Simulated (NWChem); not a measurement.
System: C3H5F; SMILES FC1CC1

```xyz
9

F     -0.1991    -1.4568     0.0000
C      0.4737    -0.2575     0.0000
C     -0.1323     0.8758    -0.7617
C     -0.1323     0.8758     0.7617
H      1.5509    -0.4056     0.0000
H      0.5235     1.5609    -1.2924
H     -1.0810     0.6789    -1.2523
H     -1.0810     0.6789     1.2523
H      0.5235     1.5609     1.2924
```
Atoms are numbered in this order, from 1.

All runs: NWChem. Geometry optimised at B3LYP/6-31G*; all other runs use it. Pople sets run with spherical d functions.

```json
[
 {"quantity": "anisotropy (bohr³), static", "level": "CAM-B3LYP/def2-SVPD", "value": "3.4"},
 {"quantity": "dipole in solution (D) in water", "level": "B3LYP/6-31G*, SMD", "value": "…"},
 {"quantity": "−ε(HOMO) (eV)", "level": "PBE/def2-SVP", "value": "6.54"},
 {"quantity": "vertical, lowest excitation, singlet (eV)", "level": "CAM-B3LYP/def2-SVPD, TDA", "value": "…"},
 {"quantity": "dipole (D)", "level": "B3LYP/6-31G*", "value": "1.55"},
 {"quantity": "highest harmonic frequency (cm⁻¹)", "level": "B3LYP/6-31G*", "value": "…"}
]
```

Task: Fill in the missing entries.

Result: 
- dipole in solution (D) in water, value: 1.93
- vertical, lowest excitation, singlet (eV), value: 8.08
- highest harmonic frequency (cm⁻¹), value: 3245
